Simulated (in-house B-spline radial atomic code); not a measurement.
# Ts⁷⁺: excited configurations

How much energy does it take to promote electrons of Ts⁷⁺ to other shells? Each configuration is solved by itself and compared with the reference.

Method: Dirac-Hartree-Fock, average of configuration, Fermi nucleus, basis-set limit. Code: in-house B-spline radial atomic code version 1.

## 1. The atom as given

* element: tennessine (Z = 117)
* charge: +7
* electrons: 110
* configuration: [Rn] 5f14 6d9 7s1
* Hamiltonian: Dirac-Coulomb
* nucleus: Fermi, rms radius 6.129 fm

The outer shells:

[Rn] 5f14 6d9 7s1
```
[Rn] core
5f [↑↓][↑↓][↑↓][↑↓][↑↓][↑↓][↑↓]
6d [↑↓][↑↓][↑↓][↑↓][↑ ]
7s [↑ ]
```

The boxes draw the filling by Hund's rule, which heavy ions in jj coupling don't follow; these runs average over all states of the configuration.

The configuration is taken from the isoelectronic series, and need not be the lowest at this charge.

Input settings:

```ini
Z = 117
electrons = 110.0
configuration = [Rn] 5f14 6d9 7s1
hamiltonian = dirac
method = hf
spin_polarised = False
nucleus = fermi
rms_radius = 6.128898200322215
mass_number = 294
atomic_mass = 294.21084
speed_of_light = 137.035999084
```

This reference run was done before. Its total energy is -53480.845310 hartree, and its levels are (the highest eight at most):

| orbital | occupation | energy (eV) | <r> (bohr) |
| --- | --- | --- | --- |
| 6s1/2 | 2 | -311.61 | 0.8307 |
| 6p1/2 | 2 | -260.91 | 0.8715 |
| 5f5/2 | 6 | -246.28 | 0.6188 |
| 5f7/2 | 8 | -236.87 | 0.6327 |
| 6p3/2 | 4 | -188.16 | 1.069 |
| 6d3/2 | 3.6 | -122.64 | 1.240 |
| 6d5/2 | 5.4 | -115.85 | 1.306 |
| 7s1/2 | 1 | -103.67 | 1.693 |

## 2. Run with [Rn] 5f13 6d9 7s1 10g1

The settings differ from step 1 so:

```diff
@@ -2,3 +2,3 @@
 electrons = 110.0
-configuration = [Rn] 5f14 6d9 7s1
+configuration = [Rn] 5f13 6d9 7s1 10g1
 hamiltonian = dirac
```

Results of the run (chosen fields of its result record, rounded):

```text
{
  "status": "converged",
  "iterations": 9,
  "energy [hartree]": {"total": -53472.570319, "kinetic": 80607.3103122, "nuclear": -151600.506999, "coulomb": 18251.355484, "exact_exchange": -730.729116103},
  "breit [hartree]": {"gaunt": 106.0139, "retardation": -10.52342, "frequency_dependence": -3.08263},
  "qed [hartree]": {"uehling": -43.66698, "wichmann_kroll": 2.81274},
  "recoil [hartree]": 0.04428574,
  "orbitals [hartree, bohr; first row names the columns]": [
    ["name", "occ", "eps", "<r>"],
    ["1s1/2", 2.0, -7992.0606, 0.0089872],
    ["2s1/2", 2.0, -1673.7736, 0.036795],
    ["2p1/2", 2.0, -1635.9135, 0.028065],
    ["2p3/2", 4.0, -1120.2453, 0.042393],
    ["3s1/2", 2.0, -461.00107, 0.098375],
    ["3p1/2", 2.0, -441.54613, 0.090413],
    ["3p3/2", 4.0, -315.08329, 0.11588],
    ["3d3/2", 4.0, -283.83485, 0.09863],
    ["3d5/2", 6.0, -263.66871, 0.10535],
    ["4s1/2", 2.0, -140.23, 0.21136],
    ["4p1/2", 2.0, -130.37574, 0.20633],
    ["4p3/2", 4.0, -93.492246, 0.25142],
    ["4d3/2", 4.0, -77.98431, 0.24246],
    ["4d5/2", 6.0, -72.319236, 0.25413],
    ["5s1/2", 2.0, -42.235081, 0.4168],
    ["5p1/2", 2.0, -37.608462, 0.42145],
    ["5p3/2", 4.0, -26.74079, 0.50573],
    ["4f5/2", 6.0, -52.069675, 0.23331],
    ["4f7/2", 8.0, -50.398843, 0.23871],
    ["5d3/2", 4.0, -19.854849, 0.52951],
    ["5d5/2", 6.0, -18.333932, 0.55334],
    ["6s1/2", 2.0, -12.252574, 0.82386],
    ["6p1/2", 2.0, -10.366785, 0.86266],
    ["6p3/2", 4.0, -7.6091385, 1.0514],
    ["5f5/2", 5.5714, -9.9618792, 0.61271],
    ["5f7/2", 7.4286, -9.6104686, 0.62604],
    ["6d3/2", 3.6, -5.1323337, 1.2068],
    ["6d5/2", 5.4, -4.8618952, 1.2676],
    ["7s1/2", 1.0, -4.298625, 1.6414],
    ["10g7/2", 0.44444, -0.37505093, 14.607],
    ["10g9/2", 0.55556, -0.37426019, 14.636]
  ],
  "sum_r [bohr^k]": {"-1": 1297.16, "1": 62.06485, "2": 283.2994},
  "energy_minus_base [hartree]": 8.27499078
}
```

Run time: 1.7 s. Hardware: 1 thread, shared host.

energy_minus_base is the energy less that of the reference run.

## 3. Run with [Rn] 5f13 6d9 7s1 8g1

The settings differ from step 2 so:

```diff
@@ -2,3 +2,3 @@
 electrons = 110.0
-configuration = [Rn] 5f13 6d9 7s1 10g1
+configuration = [Rn] 5f13 6d9 7s1 8g1
 hamiltonian = dirac
```

From the record:

```text
{
  "status": "converged",
  "iterations": 9,
  "energy [hartree]": {"total": -53472.8004115, "kinetic": 80607.483024, "nuclear": -151609.009415, "coulomb": 18259.4690082, "exact_exchange": -730.743028402},
  "breit [hartree]": {"gaunt": 106.0133, "retardation": -10.52333, "frequency_dependence": -3.082615},
  "qed [hartree]": {"uehling": -43.66694, "wichmann_kroll": 2.812738},
  "recoil [hartree]": 0.04428582,
  "orbitals [hartree, bohr; first row names the columns]": [
    ["name", "occ", "eps", "<r>"],
    ["1s1/2", 2.0, -7991.9876, 0.0089872],
    ["2s1/2", 2.0, -1673.7002, 0.036795],
    ["2p1/2", 2.0, -1635.8403, 0.028065],
    ["2p3/2", 4.0, -1120.1717, 0.042393],
    ["3s1/2", 2.0, -460.92651, 0.098374],
    ["3p1/2", 2.0, -441.47172, 0.090413],
    ["3p3/2", 4.0, -315.00842, 0.11588],
    ["3d3/2", 4.0, -283.76029, 0.098629],
    ["3d5/2", 6.0, -263.59402, 0.10535],
    ["4s1/2", 2.0, -140.15375, 0.21136],
    ["4p1/2", 2.0, -130.29958, 0.20633],
    ["4p3/2", 4.0, -93.415711, 0.25142],
    ["4d3/2", 4.0, -77.907912, 0.24246],
    ["4d5/2", 6.0, -72.24275, 0.25413],
    ["5s1/2", 2.0, -42.15819, 0.4168],
    ["5p1/2", 2.0, -37.531677, 0.42145],
    ["5p3/2", 4.0, -26.664597, 0.50575],
    ["4f5/2", 6.0, -51.993476, 0.23331],
    ["4f7/2", 8.0, -50.322591, 0.23871],
    ["5d3/2", 4.0, -19.779057, 0.52954],
    ["5d5/2", 6.0, -18.258351, 0.55338],
    ["6s1/2", 2.0, -12.179656, 0.82403],
    ["6p1/2", 2.0, -10.294449, 0.86288],
    ["6p3/2", 4.0, -7.5390723, 1.0519],
    ["5f5/2", 5.5714, -9.8873707, 0.61283],
    ["5f7/2", 7.4286, -9.5360885, 0.62617],
    ["6d3/2", 3.6, -5.0642616, 1.2078],
    ["6d5/2", 5.4, -4.7944539, 1.2687],
    ["7s1/2", 1.0, -4.2349837, 1.6431],
    ["8g7/2", 0.44444, -0.6060196, 8.422],
    ["8g9/2", 0.55556, -0.60424294, 8.4453]
  ],
  "sum_r [bohr^k]": {"-1": 1297.233, "1": 55.89253, "2": 122.6515},
  "energy_minus_base [hartree]": 8.04489825
}
```

It took 1.5 s on 1 thread, shared host.

## 4. Run with [Xe] 4f14 5d9 5f14 6s2 6p6 6d9 7s1 11d1

The settings differ from step 3 so:

```diff
@@ -2,3 +2,3 @@
 electrons = 110.0
-configuration = [Rn] 5f13 6d9 7s1 8g1
+configuration = [Xe] 4f14 5d9 5f14 6s2 6p6 6d9 7s1 11d1
 hamiltonian = dirac
```

From the record:

```text
{
  "status": "converged",
  "iterations": 13,
  "energy [hartree]": {"total": -53463.5981713, "kinetic": 80597.2325626, "nuclear": -151572.68353, "coulomb": 18241.5429453, "exact_exchange": -729.690149066},
  "breit [hartree]": {"gaunt": 105.9797, "retardation": -10.5179, "frequency_dependence": -3.08223},
  "qed [hartree]": {"uehling": -43.66805, "wichmann_kroll": 2.812808},
  "recoil [hartree]": 0.04430183,
  "orbitals [hartree, bohr; first row names the columns]": [
    ["name", "occ", "eps", "<r>"],
    ["1s1/2", 2.0, -7992.3059, 0.0089872],
    ["2s1/2", 2.0, -1673.9929, 0.036795],
    ["2p1/2", 2.0, -1636.1428, 0.028064],
    ["2p3/2", 4.0, -1120.4528, 0.042392],
    ["3s1/2", 2.0, -461.13365, 0.09837],
    ["3p1/2", 2.0, -441.68681, 0.090408],
    ["3p3/2", 4.0, -315.20805, 0.11587],
    ["3d3/2", 4.0, -283.97053, 0.098627],
    ["3d5/2", 6.0, -263.79878, 0.10535],
    ["4s1/2", 2.0, -140.33158, 0.21135],
    ["4p1/2", 2.0, -130.47574, 0.20633],
    ["4p3/2", 4.0, -93.59342, 0.2514],
    ["4d3/2", 4.0, -78.078805, 0.24274],
    ["4d5/2", 6.0, -72.413044, 0.25445],
    ["5s1/2", 2.0, -42.282896, 0.41651],
    ["5p1/2", 2.0, -37.640776, 0.4211],
    ["5p3/2", 4.0, -26.74941, 0.50536],
    ["4f5/2", 6.0, -52.175916, 0.23302],
    ["4f7/2", 8.0, -50.504791, 0.2384],
    ["5d3/2", 3.6, -19.039337, 0.51131],
    ["5d5/2", 5.4, -17.581169, 0.53557],
    ["5f5/2", 6.0, -9.971107, 0.6121],
    ["5f7/2", 8.0, -9.6172599, 0.62537],
    ["6s1/2", 2.0, -12.262768, 0.82309],
    ["6p1/2", 2.0, -10.375545, 0.86174],
    ["6p3/2", 4.0, -7.6101353, 1.0501],
    ["6d3/2", 3.6, -6.0279113, 1.2218],
    ["6d5/2", 5.4, -5.6921563, 1.2819],
    ["7s1/2", 1.0, -4.2898377, 1.6401],
    ["11d3/2", 0.4, -0.4967846, 11.776],
    ["11d5/2", 0.6, -0.48982387, 11.948]
  ],
  "sum_r [bohr^k]": {"-1": 1296.923, "1": 59.34451, "2": 197.307},
  "energy_minus_base [hartree]": 17.2471385
}
```

It took 1.8 s on 1 thread, shared host.

## 5. [Rn] 5f14 6d9 11p1

The settings differ from step 4 so:

```diff
@@ -2,3 +2,3 @@
 electrons = 110.0
-configuration = [Xe] 4f14 5d9 5f14 6s2 6p6 6d9 7s1 11d1
+configuration = [Rn] 5f14 6d9 11p1
 hamiltonian = dirac
```

From the record:

```text
{
  "status": "converged",
  "iterations": 9,
  "energy [hartree]": {"total": -53477.6230225, "kinetic": 80606.4604354, "nuclear": -151659.837289, "coulomb": 18308.5447458, "exact_exchange": -732.79091431},
  "breit [hartree]": {"gaunt": 105.9974, "retardation": -10.52111, "frequency_dependence": -3.082186},
  "qed [hartree]": {"uehling": -43.66023, "wichmann_kroll": 2.812344},
  "recoil [hartree]": 0.04428092,
  "orbitals [hartree, bohr; first row names the columns]": [
    ["name", "occ", "eps", "<r>"],
    ["1s1/2", 2.0, -7991.5088, 0.0089872],
    ["2s1/2", 2.0, -1673.1818, 0.036795],
    ["2p1/2", 2.0, -1635.334, 0.028064],
    ["2p3/2", 4.0, -1119.6488, 0.042392],
    ["3s1/2", 2.0, -460.3727, 0.098375],
    ["3p1/2", 2.0, -440.92344, 0.090413],
    ["3p3/2", 4.0, -314.4588, 0.11588],
    ["3d3/2", 4.0, -283.21355, 0.09863],
    ["3d5/2", 6.0, -263.04569, 0.10535],
    ["4s1/2", 2.0, -139.61958, 0.21138],
    ["4p1/2", 2.0, -129.76803, 0.20635],
    ["4p3/2", 4.0, -92.895325, 0.25146],
    ["4d3/2", 4.0, -77.38698, 0.24252],
    ["4d5/2", 6.0, -71.724221, 0.2542],
    ["5s1/2", 2.0, -41.680203, 0.4173],
    ["5p1/2", 2.0, -37.065291, 0.422],
    ["5p3/2", 4.0, -26.238447, 0.50685],
    ["4f5/2", 6.0, -51.473461, 0.23315],
    ["4f7/2", 8.0, -49.803511, 0.23854],
    ["5d3/2", 4.0, -19.382404, 0.53131],
    ["5d5/2", 6.0, -17.872392, 0.55548],
    ["6s1/2", 2.0, -11.885426, 0.83069],
    ["6p1/2", 2.0, -10.030522, 0.87032],
    ["6p3/2", 4.0, -7.3421821, 1.0623],
    ["5f5/2", 6.0, -9.5018697, 0.61845],
    ["5f7/2", 8.0, -9.1556484, 0.63232],
    ["6d3/2", 3.6, -4.9217914, 1.228],
    ["6d5/2", 5.4, -4.6652727, 1.2907],
    ["11p1/2", 0.33333, -0.60144292, 9.912],
    ["11p3/2", 0.66667, -0.55939117, 10.66]
  ],
  "sum_r [bohr^k]": {"-1": 1297.667, "1": 57.21505, "2": 159.0112},
  "energy_minus_base [hartree]": 3.22228726
}
```

Wall time 1.4 s (1 thread, shared host).

## 6. [Xe] 4f14 5d10 5f14 6s2 6p5 6d9 7s2

The settings differ from step 5 so:

```diff
@@ -2,3 +2,3 @@
 electrons = 110.0
-configuration = [Rn] 5f14 6d9 11p1
+configuration = [Xe] 4f14 5d10 5f14 6s2 6p5 6d9 7s2
 hamiltonian = dirac
```

From the record:

```text
{
  "status": "converged",
  "iterations": 10,
  "energy [hartree]": {"total": -53476.9499796, "kinetic": 80608.2976792, "nuclear": -151683.778314, "coulomb": 18330.5721414, "exact_exchange": -732.041486455},
  "breit [hartree]": {"gaunt": 105.9873, "retardation": -10.51957, "frequency_dependence": -3.080298},
  "qed [hartree]": {"uehling": -43.66851, "wichmann_kroll": 2.812768},
  "recoil [hartree]": 0.04430114,
  "orbitals [hartree, bohr; first row names the columns]": [
    ["name", "occ", "eps", "<r>"],
    ["1s1/2", 2.0, -7991.3472, 0.0089872],
    ["2s1/2", 2.0, -1673.0107, 0.036795],
    ["2p1/2", 2.0, -1635.1587, 0.028064],
    ["2p3/2", 4.0, -1119.4704, 0.042392],
    ["3s1/2", 2.0, -460.18937, 0.098373],
    ["3p1/2", 2.0, -440.73475, 0.090413],
    ["3p3/2", 4.0, -314.26938, 0.11588],
    ["3d3/2", 4.0, -283.02655, 0.098629],
    ["3d5/2", 6.0, -262.85817, 0.10535],
    ["4s1/2", 2.0, -139.43145, 0.21137],
    ["4p1/2", 2.0, -129.57312, 0.20636],
    ["4p3/2", 4.0, -92.700738, 0.25148],
    ["4d3/2", 4.0, -77.194022, 0.24252],
    ["4d5/2", 6.0, -71.531406, 0.2542],
    ["5s1/2", 2.0, -41.485976, 0.41721],
    ["5p1/2", 2.0, -36.860502, 0.4223],
    ["5p3/2", 4.0, -26.034549, 0.50746],
    ["4f5/2", 6.0, -51.281157, 0.23314],
    ["4f7/2", 8.0, -49.611314, 0.23853],
    ["5d3/2", 4.0, -19.177232, 0.53081],
    ["5d5/2", 6.0, -17.669616, 0.55499],
    ["5f5/2", 6.0, -9.2905341, 0.61694],
    ["5f7/2", 8.0, -8.9460056, 0.63068],
    ["6s1/2", 2.0, -11.610631, 0.82525],
    ["6p1/2", 1.6667, -9.7750395, 0.86777],
    ["6p3/2", 3.3333, -7.0868188, 1.0629],
    ["6d3/2", 3.6, -4.6285645, 1.2292],
    ["6d5/2", 5.4, -4.3668576, 1.293],
    ["7s1/2", 2.0, -3.8603368, 1.6769]
  ],
  "sum_r [bohr^k]": {"-1": 1297.872, "1": 49.13898, "2": 43.49063},
  "energy_minus_base [hartree]": 3.89533021
}
```

Run time: 1.2 s. Hardware: 1 thread, shared host.

## 7. Run with [Xe] 4f14 5d10 5f14 6s2 6p5 6d10 7s1

The settings differ from step 6 so:

```diff
@@ -2,3 +2,3 @@
 electrons = 110.0
-configuration = [Xe] 4f14 5d10 5f14 6s2 6p5 6d9 7s2
+configuration = [Xe] 4f14 5d10 5f14 6s2 6p5 6d10 7s1
 hamiltonian = dirac
```

From the record:

```text
{
  "status": "converged",
  "iterations": 9,
  "energy [hartree]": {"total": -53477.4550223, "kinetic": 80605.26518, "nuclear": -151694.768974, "coulomb": 18344.4447515, "exact_exchange": -732.395980138},
  "breit [hartree]": {"gaunt": 105.9835, "retardation": -10.51934, "frequency_dependence": -3.080555},
  "qed [hartree]": {"uehling": -43.66315, "wichmann_kroll": 2.81246},
  "recoil [hartree]": 0.04430097,
  "orbitals [hartree, bohr; first row names the columns]": [
    ["name", "occ", "eps", "<r>"],
    ["1s1/2", 2.0, -7991.2194, 0.0089871],
    ["2s1/2", 2.0, -1672.8689, 0.036795],
    ["2p1/2", 2.0, -1635.0214, 0.028064],
    ["2p3/2", 4.0, -1119.3304, 0.042392],
    ["3s1/2", 2.0, -460.04994, 0.098374],
    ["3p1/2", 2.0, -440.59725, 0.090413],
    ["3p3/2", 4.0, -314.13307, 0.11588],
    ["3d3/2", 4.0, -282.88986, 0.09863],
    ["3d5/2", 6.0, -262.72178, 0.10535],
    ["4s1/2", 2.0, -139.29575, 0.21138],
    ["4p1/2", 2.0, -129.44051, 0.20636],
    ["4p3/2", 4.0, -92.568131, 0.25148],
    ["4d3/2", 4.0, -77.063207, 0.24251],
    ["4d5/2", 6.0, -71.4006, 0.2542],
    ["5s1/2", 2.0, -41.353943, 0.41728],
    ["5p1/2", 2.0, -36.734043, 0.42229],
    ["5p3/2", 4.0, -25.906964, 0.50742],
    ["4f5/2", 6.0, -51.149217, 0.23315],
    ["4f7/2", 8.0, -49.479437, 0.23854],
    ["5d3/2", 4.0, -19.052976, 0.53036],
    ["5d5/2", 6.0, -17.545179, 0.55448],
    ["5f5/2", 6.0, -9.1672161, 0.61764],
    ["5f7/2", 8.0, -8.8226553, 0.63142],
    ["6s1/2", 2.0, -11.48822, 0.82867],
    ["6p1/2", 1.6667, -9.6750709, 0.87004],
    ["6p3/2", 3.3333, -7.0044474, 1.0647],
    ["6d3/2", 4.0, -4.5423023, 1.2358],
    ["6d5/2", 6.0, -4.2818913, 1.3011],
    ["7s1/2", 1.0, -3.8346, 1.6853]
  ],
  "sum_r [bohr^k]": {"-1": 1297.966, "1": 48.83432, "2": 42.46891},
  "energy_minus_base [hartree]": 3.39028751
}
```

It took 1.1 s on 1 thread, shared host.

## 8. The excitation energies

| net move | configuration | energy above the reference (eV) | largest <r> (bohr) |
| --- | --- | --- | --- |
| 7s → 11p | [Rn] 5f14 6d9 11p1 | 87.683 | 10.7 |
| 6p → 6d | [Xe] 4f14 5d10 5f14 6s2 6p5 6d10 7s1 | 92.254 | 1.69 |
| 6p → 7s | [Xe] 4f14 5d10 5f14 6s2 6p5 6d9 7s2 | 106.00 | 1.68 |
| 5f → 8g | [Rn] 5f13 6d9 7s1 8g1 | 218.91 | 8.45 |
| 5f → 10g | [Rn] 5f13 6d9 7s1 10g1 | 225.17 | 14.6 |
| 5d → 11d | [Xe] 4f14 5d9 5f14 6s2 6p6 6d9 7s1 11d1 | 469.32 | 11.9 |

Quantum defects of the promoted electron, δ = n − ζ/√(−2ε) with ζ = 8 and ε its orbital energy in hartree:

| promotion | δ |
| --- | --- |
| 7s → 11p | 3.530 |
| 5f → 8g | 0.727 |
| 5f → 10g | 0.758 |
| 5d → 11d | 2.940 |

The lowest of them is 7s → 11p at 87.683 eV and the highest 5d → 11d at 469.32 eV. 4 of them lie more than 2 % above the ionisation threshold that Koopmans' theorem gives (103.67 eV), where such states can decay by emitting an electron. Two partly filled shells share a symmetry and can mix in the average, which may lower the energy, for: 5d → 11d. These are averages over configurations, without correlation, not spectroscopic levels.
